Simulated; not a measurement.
# Ni started in the widest void in zincblende InP, 65 atoms, charge +2

Aim: the barrier for an atom's jump, from a relaxed start and a climbing-image band; single points by other levels frame it (PBEsol and HSE06).

All numbers are computed with an electronic-structure code (PAW, plane waves).

## (1) Starting point

65 atoms (32 In, 32 P, 1 Ni); a = 11.756 Å, b = 11.756 Å, c = 11.756 Å, α = 90.00°, β = 90.00°, γ = 90.00°. All atoms were shaken off their sites by about 0.02 Å along each axis; atoms next to an added one may be pushed further to make room. Defect site 1: (0.375, 0.375, 0.375).

Plan of the steps: (2) PBEsol relaxation at the single k point (¼, ¼, ¼), on 1 × NVIDIA H100 80GB HBM3 with 4 threads of AMD EPYC 7R13; (3) HSE06 single point at the single k point (¼, ¼, ¼), on 1 × NVIDIA H100 80GB HBM3 with 4 threads of AMD EPYC 7R13; (4) PBEsol band at the single k point (¼, ¼, ¼), on 1 × NVIDIA H100 80GB HBM3 with 4 threads of AMD EPYC 7R13; (5) HSE06 single point at the single k point (¼, ¼, ¼), on 1 × NVIDIA H100 80GB HBM3 with 4 threads of AMD EPYC 7R13.

## (2) Relaxing the atoms with PBEsol

in.yaml reads:

```yaml
crystal:
  lattice:
    - [11.756020, 0.000000, 0.000000]
    - [0.000000, 11.756020, 0.000000]
    - [0.000000, 0.000000, 11.756020]
  atoms:
    - { symbol: In, position: [0.001147, 0.999229, 0.999778] }
    - { symbol: In, position: [0.000467, 0.002335, 0.502008] }
    - { symbol: In, position: [0.000224, 0.498304, 0.000846] }
    - { symbol: In, position: [0.998095, 0.499564, 0.501133] }
    - { symbol: In, position: [0.500033, 0.998797, 0.999588] }
    - { symbol: In, position: [0.499982, 0.999108, 0.497598] }
    - { symbol: In, position: [0.499527, 0.498240, 0.999251] }
    - { symbol: In, position: [0.499007, 0.500490, 0.497285] }
    - { symbol: In, position: [0.248053, 0.247521, 0.999775] }
    - { symbol: In, position: [0.249350, 0.249132, 0.502298] }
    - { symbol: In, position: [0.251196, 0.750399, 0.999063] }
    - { symbol: In, position: [0.249885, 0.749629, 0.501738] }
    - { symbol: In, position: [0.750440, 0.247795, 0.002067] }
    - { symbol: In, position: [0.750192, 0.248646, 0.498337] }
    - { symbol: In, position: [0.750455, 0.749373, 0.001594] }
    - { symbol: In, position: [0.749184, 0.751038, 0.499280] }
    - { symbol: In, position: [0.250133, 0.000800, 0.253066] }
    - { symbol: In, position: [0.250893, 0.999743, 0.751530] }
    - { symbol: In, position: [0.249898, 0.500339, 0.249029] }
    - { symbol: In, position: [0.250891, 0.496230, 0.749057] }
    - { symbol: In, position: [0.747811, 0.996137, 0.250595] }
    - { symbol: In, position: [0.749438, 0.000228, 0.748412] }
    - { symbol: In, position: [0.751196, 0.496553, 0.249345] }
    - { symbol: In, position: [0.750251, 0.502192, 0.753796] }
    - { symbol: In, position: [0.998536, 0.248436, 0.248397] }
    - { symbol: In, position: [0.997524, 0.250180, 0.747532] }
    - { symbol: In, position: [0.998819, 0.750706, 0.251583] }
    - { symbol: In, position: [0.001664, 0.751803, 0.747902] }
    - { symbol: In, position: [0.500885, 0.250888, 0.253194] }
    - { symbol: In, position: [0.499697, 0.248806, 0.754183] }
    - { symbol: In, position: [0.501993, 0.751407, 0.250742] }
    - { symbol: In, position: [0.497604, 0.752620, 0.748915] }
    - { symbol: P, position: [0.125997, 0.122244, 0.123130] }
    - { symbol: P, position: [0.126263, 0.124388, 0.623416] }
    - { symbol: P, position: [0.124903, 0.625031, 0.124370] }
    - { symbol: P, position: [0.124772, 0.622259, 0.627276] }
    - { symbol: P, position: [0.626439, 0.123922, 0.124058] }
    - { symbol: P, position: [0.627345, 0.123511, 0.626911] }
    - { symbol: P, position: [0.626910, 0.625762, 0.127457] }
    - { symbol: P, position: [0.623283, 0.625052, 0.624899] }
    - { symbol: P, position: [0.377558, 0.374560, 0.124740] }
    - { symbol: P, position: [0.373904, 0.375363, 0.622830] }
    - { symbol: P, position: [0.376102, 0.874661, 0.124370] }
    - { symbol: P, position: [0.375968, 0.878264, 0.626189] }
    - { symbol: P, position: [0.874837, 0.376259, 0.124496] }
    - { symbol: P, position: [0.875624, 0.373789, 0.623720] }
    - { symbol: P, position: [0.875818, 0.875021, 0.122328] }
    - { symbol: P, position: [0.873994, 0.876273, 0.626440] }
    - { symbol: P, position: [0.376093, 0.127488, 0.373932] }
    - { symbol: P, position: [0.375815, 0.122362, 0.874804] }
    - { symbol: P, position: [0.373265, 0.621877, 0.373111] }
    - { symbol: P, position: [0.379602, 0.624651, 0.872424] }
    - { symbol: P, position: [0.877906, 0.126801, 0.373955] }
    - { symbol: P, position: [0.874094, 0.124260, 0.876210] }
    - { symbol: P, position: [0.874616, 0.625417, 0.373855] }
    - { symbol: P, position: [0.874748, 0.623731, 0.873330] }
    - { symbol: P, position: [0.123606, 0.373827, 0.374500] }
    - { symbol: P, position: [0.123407, 0.374585, 0.875794] }
    - { symbol: P, position: [0.124039, 0.876731, 0.374699] }
    - { symbol: P, position: [0.126007, 0.872388, 0.877032] }
    - { symbol: P, position: [0.627464, 0.374884, 0.373492] }
    - { symbol: P, position: [0.625854, 0.374138, 0.876289] }
    - { symbol: P, position: [0.626165, 0.874880, 0.373392] }
    - { symbol: P, position: [0.624968, 0.875141, 0.876774] }
    - { symbol: Ni, position: [0.376623, 0.373937, 0.375426] }
  symmetry: { detect: false }
kpoints:
  mp_grid: { grid: [1, 1, 1], shift: [0.25, 0.25, 0.25] }
hamiltonian:
  xc: pbesol
total_charge: 2
scf:
  occupations: { method: fermi_dirac, width: 0.01 }
relax:
  f_tol: 0.03
  max_steps: 80
  escape_saddle: false
  adjacent_minimum: "off"
output:
  forces: true
  eigenvalues: true
  populations: true
  charged_corrections: { epsilon: 12.5 }
```

Command:

```console
$ dft run in.yaml --threads 4 --pin off --max-ram 42750MiB --runs-dir r --events-out ev --progress --plain --backend cuda --devices 0, --max-vram 37GiB
```

The log of the run:

```text
Pseudopotentials: kind: paw
Functional definition: PBEsol
  exchange = pbesol_x
  correlation = pbesol_c
Crystal: 65 atoms, lattice volume = 1624.729 Å³
Basis set: ecut = 420 eV, 31559 PW (Γ), exchange–correlation on 160×160×160 points (8 copies of the dense FFT grid, shifted against one another)
Bands: 361, of which v1, the nominal top of the filled ones, is band 296 counted from 1 (295 counted from 0)
Symmetry: 1 space group operations
k-points: 1
Non-local potential: In, projectors of the file, l = 0: 2, l = 1: 2, l = 2: 2, l = 3: 2
Non-local potential: P, projectors of the file, l = 0: 2, l = 1: 2, l = 2: 2
Non-local potential: Ni, projectors of the file, l = 0: 3, l = 1: 2, l = 2: 3, l = 3: 1
PAW form: soft (Blöchl's): semilocal exchange-correlation on the pseudo side does not see the compensation charge
PAW frozen core: In, regenerated for the run's functional, and the local potential with it (the file was generated under x = pbe(κ = 0.804, μ = 0.2195149727645171), c = pbe(β = 0.06672455060314922))
PAW frozen core: P, regenerated for the run's functional, and the local potential with it (the file was generated under x = pbe(κ = 0.804, μ = 0.2195149727645171), c = pbe(β = 0.06672455060314922))
PAW frozen core: Ni, regenerated for the run's functional, and the local potential with it (the file was generated under x = pbe(κ = 0.804, μ = 0.2195149727645171), c = pbe(β = 0.06672455060314922))
PAW one-centre angular grid: In, 590 points (default); XC on 64 Gauss nodes
PAW one-centre angular grid: P, 110 points (default); XC on 64 Gauss nodes
PAW one-centre angular grid: Ni, 590 points (default); XC on 64 Gauss nodes
Initial density: superposition of atomic densities (neutral atoms scaled as one to the charged cell's electrons: chi_scale 0, normalization atom), corrected by the library's trained network
Initial wavefunctions: pseudopotential atomic-orbital guess
Functional: x = pbesol(κ = 0.804, μ = 0.12345679012345678), c = pbesol(β = 0.046)
SCF iter   1: F=—  HF=-206324.980938 eV  |F-HF|=—  |Δ(HF+E_count)|=         —  Δρ=1.99e-2  dr2=8.86e0  ethr=1.77e-3  ⟨swp⟩=8.0  Hψ=1523  notcnv=0  defer=8
preconditioner: auto → LDOS  [insulator: Δε(μ)=0.039 eV  Ē_g=13.153 eV  σ=0.010 eV  W_gap=0.75  n_scr=340 (ndim 8)  ℏωp=22.3 eV  f_vac=0.024  D(μ)=44.20/eV (n_scr^D=304)  ε∞_Penn≈3.9  β→1.0]
SCF iter   2: F=—  HF=-206324.110388 eV  |F-HF|=—  |Δ(HF+E_count)|=   8.71e-1  Δρ=2.79e-2  dr2=1.11e1  ethr=1.50e-3  ⟨swp⟩=3.0  Hψ=718  notcnv=0  defer=59
SCF iter   3: F=—  HF=-206323.973644 eV  |F-HF|=—  |Δ(HF+E_count)|=   1.37e-1  Δρ=1.09e-2  dr2=5.25e-1  ethr=1.50e-3  ⟨swp⟩=2.0  Hψ=321  notcnv=0  defer=59
SCF iter   4: F=—  HF=-206323.891366 eV  |F-HF|=—  |Δ(HF+E_count)|=   8.23e-2  Δρ=6.23e-3  dr2=6.57e-1  ethr=8.86e-5  ⟨swp⟩=3.0  Hψ=721  notcnv=0  defer=59
SCF iter   5: F=—  HF=-206323.874906 eV  |F-HF|=—  |Δ(HF+E_count)|=   1.65e-2  Δρ=4.57e-3  dr2=4.37e-1  ethr=8.86e-5  ⟨swp⟩=2.0  Hψ=303  notcnv=0  defer=59
SCF iter   6: F=—  HF=-206323.868403 eV  |F-HF|=—  |Δ(HF+E_count)|=   6.50e-3  Δρ=1.09e-3  dr2=1.22e-2  ethr=7.38e-5  ⟨swp⟩=2.0  Hψ=303  notcnv=0  defer=59
SCF iter   7: F=—  HF=-206323.867302 eV  |F-HF|=—  |Δ(HF+E_count)|=   1.10e-3  Δρ=2.59e-3  dr2=9.77e-2  ethr=2.06e-6  ⟨swp⟩=3.0  Hψ=603  notcnv=0  defer=59
SCF iter   8: F=—  HF=-206323.866667 eV  |F-HF|=—  |Δ(HF+E_count)|=   6.35e-4  Δρ=1.83e-3  dr2=4.20e-2  ethr=2.06e-6  ⟨swp⟩=2.0  Hψ=602  notcnv=0  defer=59
SCF iter   9: F=—  HF=-206323.865700 eV  |F-HF|=—  |Δ(HF+E_count)|=   9.67e-4  Δρ=7.96e-4  dr2=9.81e-3  ethr=2.06e-6  ⟨swp⟩=2.0  Hψ=321  notcnv=0  defer=59
SCF iter  10: F=—  HF=-206323.865364 eV  |F-HF|=—  |Δ(HF+E_count)|=   3.37e-4  Δρ=8.62e-4  dr2=6.60e-3  ethr=1.66e-6  ⟨swp⟩=2.0  Hψ=362  notcnv=0  defer=59
SCF iter  11: F=—  HF=-206323.865062 eV  |F-HF|=—  |Δ(HF+E_count)|=   3.02e-4  Δρ=4.00e-4  dr2=2.35e-3  ethr=1.12e-6  ⟨swp⟩=2.0  Hψ=311  notcnv=0  defer=59
SCF iter  12: F=—  HF=-206323.864900 eV  |F-HF|=—  |Δ(HF+E_count)|=   1.62e-4  Δρ=2.63e-4  dr2=6.56e-4  ethr=3.97e-7  ⟨swp⟩=2.0  Hψ=306  notcnv=0  defer=59
SCF iter  13: F=—  HF=-206323.864825 eV  |F-HF|=—  |Δ(HF+E_count)|=   7.46e-5  Δρ=5.49e-5  dr2=1.16e-4  ethr=1.11e-7  ⟨swp⟩=2.0  Hψ=378  notcnv=0  defer=59
SCF iter  14: F=—  HF=-206323.864813 eV  |F-HF|=—  |Δ(HF+E_count)|=   1.20e-5  Δρ=3.17e-5  dr2=5.93e-5  ethr=1.97e-8  ⟨swp⟩=2.0  Hψ=353  notcnv=0  defer=59
SCF iter  15: F=—  HF=-206323.864808 eV  |F-HF|=—  |Δ(HF+E_count)|=   5.83e-6  Δρ=5.49e-5  dr2=4.96e-5  ethr=1.00e-8  ⟨swp⟩=2.0  Hψ=403  notcnv=0  defer=59
SCF iter  16: F=-206323.864789 eV  HF=-206323.864805 eV  |F-HF|=1.67e-5  |Δ(HF+E_count)|=   2.15e-6  Δρ=4.73e-5  dr2=1.87e-5  ethr=3.80e-9  ⟨swp⟩=13.0  Hψ=1944  notcnv=0
SCF 1 converged in 16 iterations: F = -206323.864789 eV  dr2 = 1.87e-5
relax step   1: F+E_penalty+E_count = -206323.86478864 eV  Δ(F+E_penalty+E_count) = +0.000e0 eV  max|allowed force component| = 1.089e0 eV/Å  Δτ_max = 0.0000 Å  (16 SCF iters, dr2 threshold 2.25e-5 eV, accepted)
[... from here on, the SCF cycles and remarks between the steps are left out ...]
relax step   2: F+E_penalty+E_count = -206324.44266036 eV  Δ(F+E_penalty+E_count) = -5.779e-1 eV  max|allowed force component| = 2.188e-1 eV/Å  Δτ_max = 0.1349 Å  (15 SCF iters, dr2 threshold 7.41e-5 eV, accepted)
relax step   3: F+E_penalty+E_count = -206324.51870089 eV  Δ(F+E_penalty+E_count) = -7.604e-2 eV  max|allowed force component| = 6.384e-2 eV/Å  Δτ_max = 0.0547 Å  (21 SCF iters, dr2 threshold 2.99e-6 eV, accepted)
relax step   4: F+E_penalty+E_count = -206324.52300437 eV  Δ(F+E_penalty+E_count) = -4.303e-3 eV  max|allowed force component| = 2.909e-2 eV/Å  Δτ_max = 0.0119 Å  (22 SCF iters, accepted)
relax step   5: F+E_penalty+E_count = -206324.52403908 eV  Δ(F+E_penalty+E_count) = -1.035e-3 eV  max|allowed force component| = 3.996e-2 eV/Å  Δτ_max = 0.0144 Å  (21 SCF iters, accepted)
relax step   6: F+E_penalty+E_count = -206324.55019869 eV  Δ(F+E_penalty+E_count) = -2.616e-2 eV  max|allowed force component| = 1.909e-1 eV/Å  Δτ_max = 0.1958 Å  (29 SCF iters, accepted)
relax step   7: F+E_penalty+E_count = -206324.62878137 eV  Δ(F+E_penalty+E_count) = -7.858e-2 eV  max|allowed force component| = 2.444e-1 eV/Å  Δτ_max = 0.1919 Å  (20 SCF iters, dr2 threshold 3.64e-5 eV, accepted)
relax step   8: F+E_penalty+E_count = -206324.73846448 eV  Δ(F+E_penalty+E_count) = -1.097e-1 eV  max|allowed force component| = 3.314e-1 eV/Å  Δτ_max = 0.1935 Å  (19 SCF iters, dr2 threshold 5.98e-5 eV, accepted)
relax step   9: F+E_penalty+E_count = -206324.87959563 eV  Δ(F+E_penalty+E_count) = -1.411e-1 eV  max|allowed force component| = 3.233e-1 eV/Å  Δτ_max = 0.1954 Å  (12 SCF iters, dr2 threshold 1.00e-4 eV, accepted)
relax step  10: F+E_penalty+E_count = -206324.99438064 eV  Δ(F+E_penalty+E_count) = -1.148e-1 eV  max|allowed force component| = 5.378e-1 eV/Å  Δτ_max = 0.1956 Å  (11 SCF iters, dr2 threshold 9.94e-5 eV, accepted)
relax step  11: F+E_penalty+E_count = -206325.15157205 eV  Δ(F+E_penalty+E_count) = -1.572e-1 eV  max|allowed force component| = 7.519e-1 eV/Å  Δτ_max = 0.1951 Å  (9 SCF iters, dr2 threshold 1.00e-4 eV, accepted)
relax step  12: F+E_penalty+E_count = -206325.36048438 eV  Δ(F+E_penalty+E_count) = -2.089e-1 eV  max|allowed force component| = 7.714e-1 eV/Å  Δτ_max = 0.1955 Å  (7 SCF iters, dr2 threshold 1.00e-4 eV, accepted)
relax step  13: F+E_penalty+E_count = -206325.54580927 eV  Δ(F+E_penalty+E_count) = -1.853e-1 eV  max|allowed force component| = 5.302e-1 eV/Å  Δτ_max = 0.1908 Å  (8 SCF iters, dr2 threshold 1.00e-4 eV, accepted)
relax step  14: F+E_penalty+E_count = -206325.69123361 eV  Δ(F+E_penalty+E_count) = -1.454e-1 eV  max|allowed force component| = 3.248e-1 eV/Å  Δτ_max = 0.1949 Å  (8 SCF iters, dr2 threshold 1.00e-4 eV, accepted)
relax step  15: F+E_penalty+E_count = -206325.74913377 eV  Δ(F+E_penalty+E_count) = -5.790e-2 eV  max|allowed force component| = 1.398e-1 eV/Å  Δτ_max = 0.1423 Å  (7 SCF iters, dr2 threshold 3.96e-5 eV, accepted)
relax step  16: F+E_penalty+E_count = -206325.74368338 eV  Δ(F+E_penalty+E_count) = +5.450e-3 eV  max|allowed force component| = 1.514e-1 eV/Å  Δτ_max = 0.0601 Å  (9 SCF iters, dr2 threshold 3.62e-6 eV, rejected (line search))
relax step  17: F+E_penalty+E_count = -206325.76046290 eV  Δ(F+E_penalty+E_count) = -1.133e-2 eV  max|allowed force component| = 7.061e-3 eV/Å  Δτ_max = 0.0291 Å  (9 SCF iters, accepted)
SCF converged after 9 iterations
Free energy (F): -206325.760463 eV
Harris-Foulkes:  -206325.760463 eV  (|F-HF|=3.35e-9)
Internal energy: -206325.760438 eV  (E = F + TS)
E sigma→0 (E₀):  -206325.760450 eV
Entropy (-TS):   -0.000025 eV (-0.000 meV/atom)
Fermi energy:    6.868742 eV
--- Per-component energies (eV) ---
  E_band       = -2187.874786
  E_kinetic    = 10291.518480
  E_local      = -51442.818362  (includes V_loc(G=0)·N_el)
  E_nonlocal   = 13525.934625
  E_hartree    = 20577.878288
  E_xc         = -8835.312075
  E_vxc        = -5207.783320  (∫ρ·V_xc dr)
  E_paw        = -150048.279010  (= ΣΔE_a)
  E_vpaw       = -10510.491219  (= ΣTr[D̂ρ^β])
  E_aug_tail   = 0.001407  (compensation charges beyond the density's cutoff)
  E_ewald      = -40403.905034
  E_core_change = 9.221243  (= ΣΔE_core)
  E_smearing   = -0.000025  (= −TS)
  E_closure    = -0.000000  (closes the sum)
  E_deformation_potential = 26.268879  (in the stress; not in F)
  Σ components = -206325.760463   (vs F -206325.760463, Δ=0.00e0)
--- Forces (eV/Å), atoms counted from 1 ---
  atom   1  In     0.00112755    -0.00086021    -0.00292113
  atom   2  In    -0.00160865     0.00093964     0.00476657
[... 3 atoms left out ...]
  atom   6  In     0.00431721    -0.00507453     0.00293741
[... 1 atom left out ...]
  atom   8  In    -0.00203071    -0.00485804     0.00503289
[... 1 atom left out ...]
  atom  10  In    -0.00207671     0.00705978    -0.00632397
[... 8 atoms left out ...]
  atom  19  In     0.00064877     0.00043184     0.00115379
  atom  20  In     0.00118611    -0.00393979    -0.00662918
[... 1 atom left out ...]
  atom  22  In    -0.00041729     0.00402706    -0.00569096
  atom  23  In     0.00594302     0.00101660    -0.00420502
[... 5 atoms left out ...]
  atom  29  In    -0.00113896     0.00023250     0.00390955
[... 11 atoms left out ...]
  atom  41  P     -0.00225901    -0.00215925     0.00134258
  atom  42  P     -0.00342840     0.00080230    -0.00091598
[... 6 atoms left out ...]
  atom  49  P      0.00079984     0.00692888     0.00396024
[... 1 atom left out ...]
  atom  51  P     -0.00070516    -0.00255385     0.00226570
[... 5 atoms left out ...]
  atom  57  P      0.00442948    -0.00469116     0.00182737
[... 7 atoms left out ...]
  atom  65  Ni     0.00439631    -0.00326778    -0.00271489
  max |Σ_I F_I| component: 6.05e-5 eV/Å
--- Charged-cell corrections in eV (Makov–Payne, q = +2.000 e, ε = 12.500) ---
  F (periodic)     = -206325.760463  (uncorrected; the corrections below are reported, never added to it)
  E_corr1          = +0.556053  (monopole, q²α_M/2εL)
  F Makov-Payne    = -206325.204410  (F + E_corr1; no measured alignment; for a localised charge, not one spread in a band: unchecked)
--- Band table (eV) ---
  k-point 0: bands = [... 284 lower levels ..., "5.9781", "5.9785", "6.0480", "6.1164", "6.1589", "6.2541", "6.3106", "6.3690", "6.3803", "6.5305", "6.5533", "6.7712", "6.9663", "8.3597", "8.4490", "8.7480", "8.8780", "8.9141", "9.0345", "9.1349", "9.1470", "9.2172", "9.2717", "9.2743", ... 53 higher levels ...]
--- Relaxed structure (17 steps of the walk, 16 accepted, 0 SCFs on fresh bases) ---
  F+E_penalty+E_count = -206325.76046290 eV   max|allowed force component| = 7.061e-3 eV/Å
  atoms:
    - { symbol: In, position: [0.0009295148797910319, 1.0006542815078059, 1.0008071101188134] }
    - { symbol: In, position: [-0.002557566117442217, -0.0009320338568312735, 0.49839054162587026] }
[... 5 atoms left out ...]
    - { symbol: In, position: [0.49738476137788096, 0.5151025989323493, 0.49681884288963407] }
[... 1 atom left out ...]
    - { symbol: In, position: [0.2334854284945098, 0.25577269679686715, 0.5006800890117915] }
[... 8 atoms left out ...]
    - { symbol: In, position: [0.2490850485793579, 0.5002989389698668, 0.2489386552666314] }
[... 9 atoms left out ...]
    - { symbol: In, position: [0.5008367215792331, 0.25579931940478207, 0.23303329400577147] }
[... 11 atoms left out ...]
    - { symbol: P, position: [0.370871183569514, 0.37869193747720503, 0.11805023821207203] }
    - { symbol: P, position: [0.3800386218705932, 0.3677011201812623, 0.6172713549827255] }
[... 6 atoms left out ...]
    - { symbol: P, position: [0.38087920579298107, 0.13198427993237624, 0.38053966438483416] }
[... 1 atom left out ...]
    - { symbol: P, position: [0.37083206298012994, 0.6300504717142157, 0.3706515726584314] }
[... 13 atoms left out ...]
    - { symbol: Ni, position: [0.453393776878604, 0.2901375346729523, 0.45313511294560443] }
--- Löwdin populations: 65 sites ---
  site symbol       q [e]
     0     In     12.7045
     1     In     12.7062
[... 5 atoms left out ...]
     7     In     12.7395
[... 1 atom left out ...]
     9     In     12.7618
[... 8 atoms left out ...]
    18     In     12.7003
[... 9 atoms left out ...]
    28     In     12.7613
[... 11 atoms left out ...]
    40      P      5.1973
    41      P      5.2017
[... 6 atoms left out ...]
    48      P      5.1734
[... 1 atom left out ...]
    50      P      5.1938
[... 13 atoms left out ...]
    64     Ni     17.4741
  spilling = 0.002629 (of n_electrons = 592.000000)
```

It took 65 s on 1 × NVIDIA H100 80GB HBM3 with 4 threads of AMD EPYC 7R13, shared host; peak host memory 1.6 GiB.

Step by step:

```csv
accepted step,energy change (eV),largest force component (eV/Å),SCF cycles
1,0.000,1.089,16
2,-0.578,0.219,15
3,-0.654,0.064,21
4,-0.658,0.029,22
5,-0.659,0.040,21
6,-0.685,0.191,29
7,-0.764,0.244,20
8,-0.874,0.331,19
9,-1.015,0.323,12
10,-1.130,0.538,11
11,-1.287,0.752,9
12,-1.496,0.771,7
13,-1.681,0.530,8
14,-1.826,0.325,8
15,-1.884,0.140,7
16,-1.896,0.007,9
```

Largest shifts, less the median shift:

```csv
atom,shift (Å),dx,dy,dz
Ni65,1.636,0.912,-0.996,0.924
In29,0.231,0.009,0.047,-0.227
In10,0.189,-0.177,0.067,-0.009
P61,0.168,-0.106,-0.100,0.084
In8,0.161,-0.010,0.161,0.005
P42,0.141,0.082,-0.101,-0.055
P49,0.118,0.066,0.042,0.088
P41,0.104,-0.069,0.038,-0.068
```

Distances from the placed atom Ni65:

```csv
atom,before (Å),after (Å),own shift (Å)
P49,2.897,2.216,0.110
P61,2.949,2.301,0.163
P42,2.909,2.302,0.133
In10,2.572,2.676,0.203
In29,2.508,2.678,0.244
In8,2.517,2.743,0.173
In6,4.856,3.515,0.063
P38,5.108,3.520,0.032
```

Spacing of the frontier levels at the single k point (¼, ¼, ¼): 0.20 eV (6.771 to 6.966 eV). This point lies off Γ, so the spacing can exceed the gap by much.

[end of part 1 of 4]
